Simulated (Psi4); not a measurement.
# doublet InPH4O+ at 3 levels

We compute a comparison of 3 runs (U-wB97X/def2-SVPD, UCAM-B3LYP/def2-SVPD, UM06-2X/def2-SVPD) of doublet InPH4O+. 

The results are computed with Psi4 1.11.

### Step 1. Starting point

InPH4O+ has 7 atoms, charge +1, and is taken as a doublet. SMILES of the parent species: `O[PH][InH2]`. The coordinates come from a PBE0-D4/def2-TZVP relaxation. This is one conformer, not always the lowest. That shape belongs to the parent species and isn't relaxed for this state.

Bond lengths: O1–P2 1.670 Å, P2–In3 2.503 Å, O1–H4 0.960 Å, P2–H5 1.430 Å, In3–H6 1.723 Å, In3–H7 1.728 Å. Angles: O1–P2–In3 100.9°, O1–P2–H5 100.1°, In3–P2–H5 92.3°, P2–O1–H4 109.0°, P2–In3–H6 120.5°, P2–In3–H7 117.4°, H6–In3–H7 122.0°.

### Step 2. Energy and gradient at U-wB97X/def2-SVPD (core potential) (run 1)

h4inop.inp

```
memory 1600 MB

molecule {
  1 2
  O     -1.844500     0.146900     0.079200
  P     -0.622800    -0.370000    -0.935500
  In     1.396900     0.365900     0.345900
  H     -2.634300     0.311800    -0.441900
  H     -0.483700    -1.722100    -0.492200
  H      1.278200     1.623200     1.518000
  H      2.910100    -0.355700    -0.073500
  units angstrom
  symmetry c1
  no_reorient
  no_com
}

set globals {
  reference            uks
  puream               true
  e_convergence        1e-09
  d_convergence        1e-08
  scf_type             pk
  dft_radial_points    99
  dft_spherical_points 590
  maxiter              100
}

e_tot, wfn = gradient('wb97x/def2-SVPD', return_wfn=True)
oeprop(wfn, 'LOWDIN_CHARGES', 'QUADRUPOLE', 'MULLIKEN_CHARGES')
```

On the command line:

```sh
$ psi4 -n 1 h4inop.inp h4inop.out
```

h4inop.out:

```text
[...]
    !!!  WARNING: ECP capability is in beta. Please check occupations closely.  !!!
[...]
  Running in c1 symmetry.
[...]
  Nuclear repulsion =  173.838427949718067
[...]
  Multiplicity = 2
[...]
  Nalpha       = 24
  Nbeta        = 23
[...]
    Number of basis functions: 111
[...]
   @UKS iter   1:  -608.47381151993216   -8.19749e-01   4.81700e-03 DIIS/ADIIS
[...]
   @UKS iter  16:  -608.63015266876414   -6.48015e-12   6.20870e-09 DIIS
[...]
   @S^2 Observed:                7.580801531E-01
[...]
  @UKS Final Energy:  -608.63015266876414
   => Energetics <=
    Nuclear Repulsion Energy =            173.8384279497180671
    One-Electron Energy =               -1247.8649055381379185
    Two-Electron Energy =                 501.3180574159472371
    DFT Exchange-Correlation Energy =     -35.9217324962915612
    Empirical Dispersion Energy =           0.0000000000000000
    VV10 Nonlocal Energy =                  0.0000000000000000
    Total Energy =                       -608.6301526687641399
[...]
  -Total Gradient:
     Atom            X                  Y                   Z
    ------   -----------------  -----------------  -----------------
       1       -0.021821546980     0.013423581690     0.025742712359
       2        0.022928507926     0.002725830421    -0.019559286019
       3       -0.042704463501    -0.021516312838    -0.016108676098
       4        0.015780834736    -0.007199883486    -0.003981893185
       5        0.005440671360     0.002963851870     0.005515267528
       6        0.010733559570     0.004638967812     0.004155168852
       7        0.010128564285     0.005217170899     0.004437087561
[...]
 Multipole Moments:
 ------------------------------------------------------------------------------------
     Multipole            Electronic (a.u.)      Nuclear  (a.u.)        Total (a.u.)
 ------------------------------------------------------------------------------------
 L = 1.  Multiply by 2.5417464519 to convert [e a0] to [Debye]
 Dipole X            :        -11.9852574           11.9188806           -0.0663767
 Dipole Y            :         -6.1664543            5.9834398           -0.1830145
 Dipole Z            :          9.7452674          -10.6289536           -0.8836861
 Magnitude           :                                                    0.9048764
 L = 2.  Multiply by 1.3450342976 to convert [e a0^2] to [Debye ang]
 Quadrupole XX       :       -346.5253366          326.0008686          -20.5244681
 Quadrupole XY       :        -45.3080810           46.6873167            1.3792357
[...]
```

Wall time 56 s (1 thread of AMD EPYC 9R45 (Zen 5), shared host); peak memory 0.78 GiB.

### Step 3. A single-point energy at UCAM-B3LYP/def2-SVPD (core potential) (run 2)

calc.in

```
memory 1600 mb

molecule {
  1 2
  O
  P 1 r2
  In 2 r3 1 a3
  H 1 r4 2 a4 3 d4
  H 2 r5 1 a5 4 d5
  H 3 r6 2 a6 5 d6
  H 3 r7 6 a7 2 d7

  r2 = 1.670136
  r3 = 2.502543
  a3 = 100.85119
  r4 = 0.96048
  a4 = 108.96681
  d4 = 153.3014
  r5 = 1.429699
  a5 = 100.10691
  d5 = -112.31809
  r6 = 1.722995
  a6 = 120.48456
  d6 = -122.70068
  r7 = 1.728114
  a7 = 122.01389
  d7 = 175.61427
  symmetry c1
}

set {
  basis def2-SVPD
  reference uks
  puream true
  e_convergence 1e-09
  d_convergence 1e-08
  scf_type pk
  dft_radial_points 99
  dft_spherical_points 590
  maxiter 100
}

result, w = energy('cam-b3lyp', return_wfn=True)
oeprop(w, 'WIBERG_LOWDIN_INDICES', 'DIPOLE', 'MULLIKEN_CHARGES', title='CAM-B3LYP')
print_variables()
```

On the command line:

```sh
$ psi4 calc.in calc.out -n 1
```

calc.out:

```text
[...]
    !!!  WARNING: ECP capability is in beta. Please check occupations closely.  !!!
[...]
  Running in c1 symmetry.
[...]
  Nuclear repulsion =  173.838417438871033
[...]
  Multiplicity = 2
[...]
  Nalpha       = 24
  Nbeta        = 23
[...]
    Number of basis functions: 111
[...]
   @UKS iter   1:  -608.38181160242732   -6.22801e-01   5.38151e-03 ADIIS/DIIS
[...]
   @UKS iter  16:  -608.57473239483693   -1.36424e-11   7.88909e-09 DIIS
[...]
   @S^2 Observed:                7.575300616E-01
[...]
  @UKS Final Energy:  -608.57473239483693
   => Energetics <=
    Nuclear Repulsion Energy =            173.8384174388710335
    One-Electron Energy =               -1247.8343859745577902
    Two-Electron Energy =                 502.2885029889490056
    DFT Exchange-Correlation Energy =     -36.8672668480993408
    Empirical Dispersion Energy =           0.0000000000000000
    VV10 Nonlocal Energy =                  0.0000000000000000
    Total Energy =                       -608.5747323948370422
[...]
 Multipole Moments:
 ------------------------------------------------------------------------------------
     Multipole            Electronic (a.u.)      Nuclear  (a.u.)        Total (a.u.)
 ------------------------------------------------------------------------------------
 L = 1.  Multiply by 2.5417464519 to convert [e a0] to [Debye]
 Dipole X            :         -1.2563075            1.2161915           -0.0401160
 Dipole Y            :        -47.6134714           49.3476747            1.7342032
 Dipole Z            :         21.8982759          -22.0695431           -0.1712672
 Magnitude           :                                                    1.7431014
[...]
  Mulliken Charges: (a.u.)
   Center  Symbol    Alpha    Beta     Spin     Total
       1     O     4.26920  4.19441  0.07479 -0.46361
       2     P     7.69226  6.95279  0.73947  0.35494
       3    IN    10.34968 10.23094  0.11874  0.41939
       4     H     0.38482  0.38417  0.00065  0.23101
       5     H     0.34250  0.38149 -0.03900  0.27601
       6     H     0.48107  0.42697  0.05410  0.09195
       7     H     0.48047  0.42922  0.05125  0.09031
   Total alpha = 24.00000, Total beta = 23.00000, Total charge =  1.00000
  Wiberg Bond Indices using Orthogonal Lowdin Orbitals:
[...]
```

Wall time 38 s (1 thread of AMD EPYC 9R45 (Zen 5), shared host); peak memory 0.78 GiB.

### Step 4. Energy and gradient at UM06-2X/def2-SVPD (core potential) (run 3)

calc.inp

```
memory 1.6 GB

molecule {
  1 2
  O
  P 1 r2
  In 2 r3 1 a3
  H 1 r4 2 a4 3 d4
  H 2 r5 1 a5 4 d5
  H 3 r6 2 a6 5 d6
  H 3 r7 6 a7 2 d7

  r2 = 1.670136
  r3 = 2.502543
  a3 = 100.85119
  r4 = 0.96048
  a4 = 108.96681
  d4 = 153.3014
  r5 = 1.429699
  a5 = 100.10691
  d5 = -112.31809
  r6 = 1.722995
  a6 = 120.48456
  d6 = -122.70068
  r7 = 1.728114
  a7 = 122.01389
  d7 = 175.61427
  symmetry c1
  no_reorient
  no_com
}

set basis def2-SVPD
set reference uks
set puream true
set e_convergence 1e-09
set d_convergence 1e-08
set scf_type pk
set dft_radial_points 99
set dft_spherical_points 590
set maxiter 100

energy_value, wavefunction = gradient("m06-2x", return_wfn=True)
oeprop(wavefunction, "MULLIKEN_CHARGES", "WIBERG_LOWDIN_INDICES", "DIPOLE", title="M06-2X")
```

On the command line:

```sh
$ psi4 -i calc.inp -o calc.out -n 1
```

calc.out:

```text
[...]
    !!!  WARNING: ECP capability is in beta. Please check occupations closely.  !!!
[...]
  Running in c1 symmetry.
[...]
  Nuclear repulsion =  173.838417438871033
[...]
  Multiplicity = 2
[...]
  Nalpha       = 24
  Nbeta        = 23
[...]
    Number of basis functions: 111
[...]
   @UKS iter   1:  -608.32686134674577   -5.92236e-01   4.88201e-03 ADIIS/DIIS
[...]
   @UKS iter  16:  -608.49242355658180   -1.50067e-11   7.53217e-09 DIIS
[...]
   @S^2 Observed:                7.554787040E-01
[...]
  @UKS Final Energy:  -608.49242355658180
   => Energetics <=
    Nuclear Repulsion Energy =            173.8384174388710335
    One-Electron Energy =               -1247.8748693789598292
    Two-Electron Energy =                 489.3710951512471752
    DFT Exchange-Correlation Energy =     -23.8270667677403658
    Empirical Dispersion Energy =           0.0000000000000000
    VV10 Nonlocal Energy =                  0.0000000000000000
    Total Energy =                       -608.4924235565819117
[...]
  -Total Gradient:
     Atom            X                  Y                   Z
    ------   -----------------  -----------------  -----------------
       1       -0.001228606673    -0.003636922639    -0.036817669258
       2       -0.010833789149    -0.012019912331     0.029116229535
       3        0.009423979644     0.049182360937    -0.014425280139
       4        0.005427963617    -0.007248177423     0.016119924125
       5        0.000951910197    -0.007586463105     0.000212454024
       6       -0.000170083039    -0.008418915758     0.007203609815
       7       -0.003445977390    -0.010222105423    -0.001342751877
[...]
 Multipole Moments:
 ------------------------------------------------------------------------------------
     Multipole            Electronic (a.u.)      Nuclear  (a.u.)        Total (a.u.)
 ------------------------------------------------------------------------------------
 L = 1.  Multiply by 2.5417464519 to convert [e a0] to [Debye]
 Dipole X            :         -1.2515205            1.2161915           -0.0353290
 Dipole Y            :        -47.5777894           49.3476747            1.7698853
 Dipole Z            :         21.9022411          -22.0695431           -0.1673020
 Magnitude           :                                                    1.7781260
[...]
```

Wall time 76 s (1 thread of AMD EPYC 9R45 (Zen 5), shared host); peak memory 0.65 GiB.

### Step 5. Overview of the runs

| run | level | task | energy (Eh) | HOMO energy (eV) | LUMO energy (eV) | ⟨S²⟩ | wall time |
| --- | --- | --- | --- | --- | --- | --- | --- |
| 1 | U-wB97X/def2-SVPD (core potential) | gradient | -608.630153 | -15.53 | -8.59 | 0.758 | 56 s |
| 2 | UCAM-B3LYP/def2-SVPD (core potential) | energy | -608.574732 | -14.54 | -9.52 | 0.758 | 38 s |
| 3 | UM06-2X/def2-SVPD (core potential) | gradient | -608.492424 | -14.19 | -9.65 | 0.755 | 76 s |

### Step 6. Summary of results

| quantity | value |
| --- | --- |
| run 3: total energy | -608.49242 Eh |
| run 3: HOMO energy (highest over α and β) | -14.19 eV |
| run 3: LUMO energy (lowest over α and β) | -9.65 eV |
| run 3: ⟨S²⟩ | 0.755 |
| run 3: largest force on an atom | 2.680 eV/Å |

In words: Totals of different functionals can't be ranked against each other. All runs together took 2.8 min, the longest 76 s.
